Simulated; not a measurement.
# GeN− (triplet): trial inputs and their diagnosis

2 inputs are run for GeN− (triplet) as typed; the log has to tell whether the result can be used and what must change.

Computed with an electronic-structure code, Gaussian basis. Level: the settings change from run to run.

11 further runs of the same task are left out: 2 that didn't finish, 9 set aside as unsound or not needed. Runs told in other sessions of the task aren't counted.

**1. The geometry**

The geometry is a PBE0/def2-TZVPD stationary point (not a proven minimum). No spin-orbit coupling is included. The filled d shell of Ge may be among the frozen orbitals whatever the setting's name suggests.

2 atoms, charge -1, spin multiplicity 3.

Atoms are counted from 1 here; the program's logs count them from 0.

Bond lengths: Ge1–N2 1.821 Å.

**2. Attempt 1**

Contents of in.yaml:

```yaml
crystal:
  periodic: [false, false, false]
  atoms:
    - {symbol: Ge, position_ang: [0.000000, 0.000000, 0.000000]}
    - {symbol: N, position_ang: [0.000000, 0.000000, 1.821500]}
basis:
  gaussian: {orbitals: def2-mTZVP}
total_charge: -1
magnetization: {spin_polarized: false, initial_magnetization: 2}
correlation: {method: ccsd(t), electrons: outside_noble_gas}
scf: {lower_state_search: full}
```

Run with:

```sh
dft run in.yaml --threads 1 --pin off --events-out ev --progress --plain --max-ram 2393MiB
```

The program printed:

```text
Error: YAML parse error: error: line 10 column 23: unknown variant `ccsd(t)`, expected one of mp2, rpa, ccsd, ccsd_t, bccd, bccd_t, ccsdt, ccsdt_q, ccsdt_q_b, ccsdtq, fci, sc_nevpt2, fic_nevpt4_sd, fic_mrcisd_q, fic_mrcisd_q_relaxed
  --> <input>:10:23
   |
 8 | total_charge: -1
 9 | magnetization: {spin_polarized: false, initial_magnetization: 2}
10 | correlation: {method: ccsd(t), electrons: outside_noble_gas}
   |                       ^ unknown variant `ccsd(t)`, expected one of mp2, rpa, ccsd, ccsd_t, bccd, bccd_t, ccsdt, ccsdt_q, ccsdt_q_b, ccsdtq, fci, sc_nevpt2, fic_nevpt4_sd, fic_mrcisd_q, fic_mrcisd_q_relaxed
11 | scf: {lower_state_search: full}
   |
```

It took 0.03 s on 1 thread of Intel Xeon 6975P-C, shared host.

What is wrong: The run was refused. The method's name isn't one that the program knows. Fix: name one from the list in the message.

**3. Attempt 2**

Contents of in.yaml:

```yaml
crystal:
  periodic: [false, false, false]
  atoms:
    - {symbol: Ge, position_ang: [0.000000, 0.000000, 0.000000]}
    - {symbol: N, position_ang: [0.000000, 0.000000, 1.821500]}
basis:
  gaussian: {orbitals: STO-3G}
total_charge: -1
magnetization: {spin_polarized: false, initial_magnetization: 2}
correlation: {method: fic_mrcisd_q, electrons: outside_noble_gas}
```

Same command.

The program printed:

```text
Error: this correlation method needs an active space: name one as the reference
```

Run time: 0.03 s. Hardware: 1 thread of Intel Xeon 6975P-C, shared host.

Diagnosis: The run was refused. This method needs an active space and has none. To mend it, add an active_space block.

**4. Summary**

```csv
attempt,level,ended,cause,time
1,'ccsd(t)'/def2-mTZVP,refused,the method's name isn't one that the program knows,0.03 s
2,'fic_mrcisd_q'/STO-3G,refused,this method needs an active space and has none,0.03 s
```

2 refused.
